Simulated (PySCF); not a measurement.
# Sn2 (triplet) under other conditions

Aim: change spin, charge, geometry, field or solvent of Sn2 (triplet), one at a time, and compare with the base run.

Method: each script names its method and basis; program: PySCF 2.14.0.

8 further runs of the same task are left out: 3 for a known fault of the program, 5 that didn't finish.

## (1) Where the work starts

Sn2 (triplet): 2 atoms, charge 0, spin multiplicity 3.

Bond lengths: Sn1–Sn2 2.700 Å.

## (2) The run that the others are compared with

Contents of input.py:

```python
from pyscf import gto, scf, mp

mol = gto.M(
    atom='Sn 0 0 0; Sn 0 0 2.7',
    basis='sbkjc',
    ecp={'Sn': 'sbkjc'},
    charge=0,
    spin=2,
    verbose=4,
)
mf = scf.UHF(mol)
mf.kernel()
mp.MP2(mf).kernel()
mf.dip_moment()
print('orbital energies (hartree):', [e[max(0, n-3):n+3].round(4) for e, n in zip(mf.mo_energy, mol.nelec)])
```

Command:

```bash
> OMP_NUM_THREADS=1 python input.py
```

The log of this run is left out.

Base result: E(SCF) = -6.553042 Eh, 7 cycles, E(MP2) − E(SCF) = -0.04949 Eh, ⟨S²⟩ = 2.003, μ = 0.00 D (of the SCF density).

The bond length is a typed value, not an optimised one. The triplet is typed in the script; nothing here shows that it is the ground state.

## (3) Bond 2.619 Å

Variant 1 changes bond length: 2.7 Å → 2.619 Å.

input.py: that of step 2 with these lines changed.

```diff
@@ -3,3 +3,3 @@
 mol = gto.M(
-    atom='Sn 0 0 0; Sn 0 0 2.7',
+    atom='Sn 0 0 0; Sn 0 0 2.619',
     basis='sbkjc',
```

Command:

```bash
> OMP_NUM_THREADS=1 python input.py
```

Standard output:

```text
PySCF version 2.14.0

[INPUT] verbose = 4
[INPUT] num. atoms = 2
[INPUT] num. electrons = 8
[INPUT] charge = 0
[INPUT] spin (= nelec alpha-beta = 2S) = 2
[INPUT] symmetry False subgroup None
[INPUT] Mole.unit = angstrom
[INPUT] Symbol           X                Y                Z      unit          X                Y                Z       unit  Magmom
[INPUT]  1 Sn     0.000000000000   0.000000000000   0.000000000000 AA    0.000000000000   0.000000000000   0.000000000000 Bohr   0.0
[INPUT]  2 Sn     0.000000000000   0.000000000000   2.619000000000 AA    0.000000000000   0.000000000000   4.949192720236 Bohr   0.0

nuclear repulsion = 3.23285046762887
number of shells = 8
number of NR pGTOs = 40
number of NR cGTOs = 16
basis = sbkjc
ecp = {'Sn': 'sbkjc'}

******** <class 'pyscf.scf.uhf.UHF'> ********
method = UHF
initial guess = minao
damping factor = 0
level_shift factor = 0
DIIS = <class 'pyscf.scf.diis.CDIIS'>
diis_start_cycle = 1
diis_space = 8
diis_damp = 0
SCF conv_tol = 1e-09
SCF conv_tol_grad = None
SCF max_cycles = 50
direct_scf = True
direct_scf_tol = 1e-13
number electrons alpha = 5  beta = 3
Set gradient conv threshold to 3.16228e-05
init E= -6.10377103016658
[... the frontier-level lines of each cycle are left out ...]

cycle= 1 E= -6.540664595692  delta_E= -0.437  |g|= 0.0644  |ddm|=  1.5
cycle= 2 E= -6.54926997622928  delta_E= -0.00861  |g|= 0.0151  |ddm|= 0.27
cycle= 3 E= -6.54977233220324  delta_E= -0.000502  |g|= 0.00346  |ddm|= 0.0811
cycle= 4 E= -6.54980421208226  delta_E= -3.19e-05  |g|= 0.000675  |ddm|= 0.0276
cycle= 5 E= -6.54980555733319  delta_E= -1.35e-06  |g|= 0.00013  |ddm|= 0.0068
cycle= 6 E= -6.54980560733475  delta_E= -5e-08  |g|= 8.7e-06  |ddm|= 0.00135
cycle= 7 E= -6.54980560756239  delta_E= -2.28e-10  |g|= 2.09e-06  |ddm|= 4.87e-05
Extra cycle  E= -6.54980560757422  delta_E= -1.18e-11  |g|= 9.51e-07  |ddm|= 9.62e-06
converged SCF energy = -6.54980560757422  <S^2> = 2.0033386  2S+1 = 3.0022249

******** <class 'pyscf.mp.ump2.UMP2'> ********
nocc = (np.int64(5), np.int64(3)), nmo = (16, 16)
E(UMP2) = -6.59721724944943  E_corr = -0.0474116418752092
E(SCS-UMP2) = -6.59517491672359  E_corr = -0.0453693091493782
E_corr(same-spin) = -0.0132976858856225
E_corr(oppo-spin) = -0.0341139559895867
Dipole moment(X, Y, Z, Debye):  0.00000,  0.00000, -0.00000
orbital energies (hartree): [array([-0.2726, -0.2726, -0.2649, -0.0112, -0.0112,  0.0953]), array([-0.592 , -0.423 , -0.2457, -0.0231, -0.0231,  0.0566])]
```

Run time: 0.58 s. Hardware: 1 thread of Intel Xeon Gold 6455B, shared host.

Result: E(SCF) = -6.549806 Eh (+0.0881 eV from the base), 7 cycles, E(MP2) − E(SCF) = -0.04741 Eh, ⟨S²⟩ = 2.003, μ = 0.00 D (of the SCF density).

## (4) Quintet

Variant 2 changes spin (2S): 2 → 4.

input.py: that of step 2 with these lines changed.

```diff
@@ -7,3 +7,3 @@
     charge=0,
-    spin=2,
+    spin=4,
     verbose=4,
```

Command:

```bash
> OMP_NUM_THREADS=1 python input.py
```

Standard output:

```text
PySCF version 2.14.0

[INPUT] verbose = 4
[INPUT] num. atoms = 2
[INPUT] num. electrons = 8
[INPUT] charge = 0
[INPUT] spin (= nelec alpha-beta = 2S) = 4
[INPUT] symmetry False subgroup None
[INPUT] Mole.unit = angstrom
[INPUT] Symbol           X                Y                Z      unit          X                Y                Z       unit  Magmom
[INPUT]  1 Sn     0.000000000000   0.000000000000   0.000000000000 AA    0.000000000000   0.000000000000   0.000000000000 Bohr   0.0
[INPUT]  2 Sn     0.000000000000   0.000000000000   2.700000000000 AA    0.000000000000   0.000000000000   5.102260536326 Bohr   0.0

nuclear repulsion = 3.1358649536
number of shells = 8
number of NR pGTOs = 40
number of NR cGTOs = 16
basis = sbkjc
ecp = {'Sn': 'sbkjc'}

******** <class 'pyscf.scf.uhf.UHF'> ********
method = UHF
initial guess = minao
damping factor = 0
level_shift factor = 0
DIIS = <class 'pyscf.scf.diis.CDIIS'>
diis_start_cycle = 1
diis_space = 8
diis_damp = 0
SCF conv_tol = 1e-09
SCF conv_tol_grad = None
SCF max_cycles = 50
direct_scf = True
direct_scf_tol = 1e-13
number electrons alpha = 6  beta = 2
Set gradient conv threshold to 3.16228e-05
init E= -6.08931305600541

[... the frontier-level lines of each cycle are left out ...]

cycle= 1 E= -6.51731487442233  delta_E= -0.428  |g|= 0.104  |ddm|= 1.72
cycle= 2 E= -6.54245925911691  delta_E= -0.0251  |g|= 0.0286  |ddm|= 0.532
cycle= 3 E= -6.5444467790107  delta_E= -0.00199  |g|= 0.00782  |ddm|= 0.158
cycle= 4 E= -6.54461512520987  delta_E= -0.000168  |g|= 0.00113  |ddm|= 0.0578
cycle= 5 E= -6.54461896442377  delta_E= -3.84e-06  |g|= 0.000257  |ddm|= 0.0076
cycle= 6 E= -6.54461918302515  delta_E= -2.19e-07  |g|= 5.01e-05  |ddm|= 0.00138
cycle= 7 E= -6.54461919180994  delta_E= -8.78e-09  |g|= 1.01e-05  |ddm|= 0.000415
cycle= 8 E= -6.54461919214299  delta_E= -3.33e-10  |g|= 9.92e-07  |ddm|= 7.93e-05
Extra cycle  E= -6.54461919214523  delta_E= -2.24e-12  |g|= 3.51e-07  |ddm|= 4.9e-06
converged SCF energy = -6.54461919214523  <S^2> = 6.0092861  2S+1 = 5.0037131

******** <class 'pyscf.mp.ump2.UMP2'> ********
nocc = (np.int64(6), np.int64(2)), nmo = (16, 16)
E(UMP2) = -6.57525355036491  E_corr = -0.0306343582196726
E(SCS-UMP2) = -6.57535312675297  E_corr = -0.0307339346077311
E_corr(same-spin) = -0.00695457144908767
E_corr(oppo-spin) = -0.0236797867705849
Dipole moment(X, Y, Z, Debye): -0.00000,  0.00000,  0.00000
orbital energies (hartree): [array([-0.3121, -0.2737, -0.2235, -0.0268,  0.0678,  0.1808]), array([-0.5396, -0.3702, -0.011 , -0.01  ,  0.0083])]
```

It took 0.57 s on 1 thread of Intel Xeon Gold 6455B, shared host.

This run: E(SCF) = -6.544619 Eh (+0.2292 eV from the base), 8 cycles, E(MP2) − E(SCF) = -0.03063 Eh, ⟨S²⟩ = 6.009, μ = 0.00 D (of the SCF density).

This is not the lowest spin state: the same input with spin=2 ends 0.23 eV lower.

## (5) Singlet

Variant 3 changes spin (2S): 2 → 0.

input.py: that of step 2 with these lines changed.

```diff
@@ -7,3 +7,3 @@
     charge=0,
-    spin=2,
+    spin=0,
     verbose=4,
```

Command:

```bash
> OMP_NUM_THREADS=1 python input.py
```

Standard output:

```text
PySCF version 2.14.0

[INPUT] verbose = 4
[INPUT] num. atoms = 2
[INPUT] num. electrons = 8
[INPUT] charge = 0
[INPUT] spin (= nelec alpha-beta = 2S) = 0
[INPUT] symmetry False subgroup None
[INPUT] Mole.unit = angstrom
[INPUT] Symbol           X                Y                Z      unit          X                Y                Z       unit  Magmom
[INPUT]  1 Sn     0.000000000000   0.000000000000   0.000000000000 AA    0.000000000000   0.000000000000   0.000000000000 Bohr   0.0
[INPUT]  2 Sn     0.000000000000   0.000000000000   2.700000000000 AA    0.000000000000   0.000000000000   5.102260536326 Bohr   0.0

nuclear repulsion = 3.1358649536
number of shells = 8
number of NR pGTOs = 40
number of NR cGTOs = 16
basis = sbkjc
ecp = {'Sn': 'sbkjc'}

******** <class 'pyscf.scf.uhf.UHF'> ********
method = UHF
initial guess = minao
damping factor = 0
level_shift factor = 0
DIIS = <class 'pyscf.scf.diis.CDIIS'>
diis_start_cycle = 1
diis_space = 8
diis_damp = 0
SCF conv_tol = 1e-09
SCF conv_tol_grad = None
SCF max_cycles = 50
direct_scf = True
direct_scf_tol = 1e-13
number electrons alpha = 4  beta = 4
Set gradient conv threshold to 3.16228e-05
init E= -6.08931305600541

[... the frontier-level lines of each cycle are left out ...]

cycle= 1 E= -6.51389538176232  delta_E= -0.425  |g|= 0.0545  |ddm|= 1.47
cycle= 2 E= -6.52060625812221  delta_E= -0.00671  |g|= 0.0132  |ddm|= 0.237
cycle= 3 E= -6.52109664521154  delta_E= -0.00049  |g|= 0.00462  |ddm|= 0.063
cycle= 4 E= -6.5213341200744  delta_E= -0.000237  |g|= 0.00497  |ddm|= 0.023
cycle= 5 E= -6.52098409009523  delta_E= 0.00035  |g|= 0.00326  |ddm|= 0.0307
cycle= 6 E= -6.52074426012609  delta_E= 0.00024  |g|= 0.000288  |ddm|= 0.0541
cycle= 7 E= -6.52074461537015  delta_E= -3.55e-07  |g|= 9.52e-05  |ddm|= 0.00261
cycle= 8 E= -6.52074453611871  delta_E= 7.93e-08  |g|= 6.04e-06  |ddm|= 0.00109
cycle= 9 E= -6.52074453616243  delta_E= -4.37e-11  |g|= 5.31e-07  |ddm|= 5.44e-05
Extra cycle  E= -6.5207445361638  delta_E= -1.37e-12  |g|= 3.48e-07  |ddm|= 2.08e-06
converged SCF energy = -6.5207445361638  <S^2> = 1.0839374e-10  2S+1 = 1

******** <class 'pyscf.mp.ump2.UMP2'> ********
nocc = (np.int64(4), np.int64(4)), nmo = (16, 16)
E(UMP2) = -6.57931681585374  E_corr = -0.0585722796899417
E(SCS-UMP2) = -6.58300944356216  E_corr = -0.062264907398362
E_corr(same-spin) = -0.00925595564950163
E_corr(oppo-spin) = -0.0493163240404401
Dipole moment(X, Y, Z, Debye): -0.00000, -0.00000,  0.00000
orbital energies (hartree): [array([-0.4564, -0.2563, -0.2344, -0.053 ,  0.0097,  0.0287]), array([-0.4564, -0.2563, -0.2344, -0.053 ,  0.0097,  0.0287])]
```

Run time: 0.57 s. Hardware: 1 thread of Intel Xeon Gold 6455B, shared host.

This run: E(SCF) = -6.520745 Eh (+0.8789 eV from the base), 9 cycles, E(MP2) − E(SCF) = -0.05857 Eh, μ = 0.00 D (of the SCF density).

This is not the lowest spin state: the same input with spin=2 ends 0.88 eV lower.

## (6) Electric field 0.2 a.u.

Variant 4 changes electric field: none → 0.2 a.u.

input.py: that of step 2 with these lines changed.

```diff
@@ -11,2 +11,7 @@
 mf = scf.UHF(mol)
+field = 0.2  # electric field along z, atomic units
+h = mf.get_hcore() + field*mol.intor('int1e_r')[2]
+mf.get_hcore = lambda *args: h
+e_nuc = mol.energy_nuc() - field*mol.atom_charges() @ mol.atom_coords()[:, 2]
+mf.energy_nuc = lambda *args: e_nuc
 mf.kernel()
```

Command:

```bash
> OMP_NUM_THREADS=1 python input.py
```

Standard output:

```text
PySCF version 2.14.0

[INPUT] verbose = 4
[INPUT] num. atoms = 2
[INPUT] num. electrons = 8
[INPUT] charge = 0
[INPUT] spin (= nelec alpha-beta = 2S) = 2
[INPUT] symmetry False subgroup None
[INPUT] Mole.unit = angstrom
[INPUT] Symbol           X                Y                Z      unit          X                Y                Z       unit  Magmom
[INPUT]  1 Sn     0.000000000000   0.000000000000   0.000000000000 AA    0.000000000000   0.000000000000   0.000000000000 Bohr   0.0
[INPUT]  2 Sn     0.000000000000   0.000000000000   2.700000000000 AA    0.000000000000   0.000000000000   5.102260536326 Bohr   0.0

nuclear repulsion = 3.1358649536
number of shells = 8
number of NR pGTOs = 40
number of NR cGTOs = 16
basis = sbkjc
ecp = {'Sn': 'sbkjc'}

******** <class 'pyscf.scf.uhf.UHF'> ********
method = UHF
initial guess = minao
damping factor = 0
level_shift factor = 0
DIIS = <class 'pyscf.scf.diis.CDIIS'>
diis_start_cycle = 1
diis_space = 8
diis_damp = 0
SCF conv_tol = 1e-09
SCF conv_tol_grad = None
SCF max_cycles = 50
direct_scf = True
direct_scf_tol = 1e-13
number electrons alpha = 5  beta = 3
Set gradient conv threshold to 3.16228e-05
init E= -6.08931305600541
[... the frontier-level lines of each cycle are left out ...]

cycle= 1 E= -9.60166565022751  delta_E= -3.51  |g|= 0.249  |ddm|= 13.7
cycle= 2 E= -9.73003233088972  delta_E= -0.128  |g|= 0.0733  |ddm|= 1.33
cycle= 3 E= -9.7438904446096  delta_E= -0.0139  |g|= 0.0287  |ddm|= 0.42
cycle= 4 E= -9.7464789088514  delta_E= -0.00259  |g|= 0.00578  |ddm|= 0.222
cycle= 5 E= -9.74661156555936  delta_E= -0.000133  |g|= 0.00264  |ddm|= 0.0563
cycle= 6 E= -9.74665449659762  delta_E= -4.29e-05  |g|= 0.000817  |ddm|= 0.0426
cycle= 7 E= -9.74665901768337  delta_E= -4.52e-06  |g|= 0.000169  |ddm|= 0.0164
cycle= 8 E= -9.74665915484877  delta_E= -1.37e-07  |g|= 6.61e-05  |ddm|= 0.00189
cycle= 9 E= -9.74665918306934  delta_E= -2.82e-08  |g|= 2.67e-05  |ddm|= 0.000888
cycle= 10 E= -9.74665918828287  delta_E= -5.21e-09  |g|= 3.57e-06  |ddm|= 0.0005
cycle= 11 E= -9.74665918834604  delta_E= -6.32e-11  |g|= 7.97e-07  |ddm|= 5.27e-05
Extra cycle  E= -9.74665918834822  delta_E= -2.18e-12  |g|= 4.25e-07  |ddm|= 5.06e-06
converged SCF energy = -9.74665918834822  <S^2> = 2.0141843  2S+1 = 3.0094413

******** <class 'pyscf.mp.ump2.UMP2'> ********
nocc = (np.int64(5), np.int64(3)), nmo = (16, 16)
E(UMP2) = -9.76430855226806  E_corr = -0.0176493639198366
E(SCS-UMP2) = -9.76546156477844  E_corr = -0.0188023764302192
E_corr(same-spin) = -0.00274253108490551
E_corr(oppo-spin) = -0.0149068328349311
Dipole moment(X, Y, Z, Debye):  0.00000,  0.00000, 67.65718
orbital energies (hartree): [array([-0.3028, -0.1903, -0.1606,  0.2227,  0.2468,  0.2492]), array([-0.5582, -0.3709, -0.1307,  0.0403,  0.0572,  0.2696])]
```

Run time: 0.57 s. Hardware: 1 thread of Intel Xeon Gold 6455B, shared host.

The electric field (0.2 a.u.) was meant as a poor choice, so the numbers below may not describe Sn2 (triplet) as the base run means it. This run: E(SCF) = -9.746659 Eh, 11 cycles, E(MP2) − E(SCF) = -0.01765 Eh, ⟨S²⟩ = 2.014, μ = 67.66 D (of the SCF density).

## (7) Comparison

| run | E(SCF) (hartree) | from base (eV) | cycles | gap, α spin (eV) | after the SCF |
| --- | --- | --- | --- | --- | --- |
| base | -6.553042 | 0 | 7 | 6.77 | MP2 correlation -1.347 eV |
| bond 2.619 Å | -6.549806 | +0.0881 | 7 | 6.90 | MP2 correlation -1.290 eV |
| quintet | -6.544619 | +0.2292 | 8 | 5.35 | MP2 correlation -0.834 eV |
| singlet | -6.520745 | +0.8789 | 9 | 4.94 | MP2 correlation -1.594 eV |
| electric field 0.2 a.u. (poor choice) | -9.746659 | not comparable | 11 | 10.43 | MP2 correlation -0.480 eV |

What this shows: Of the runs whose energies can be compared, “singlet” moves the SCF energy most (+0.879 eV). The quintet solution found lies 0.23 eV above the base triplet at this geometry and level. The singlet solution found lies 0.88 eV above the base triplet at this geometry and level. Rows marked «poor choice» come from settings spoiled on purpose.
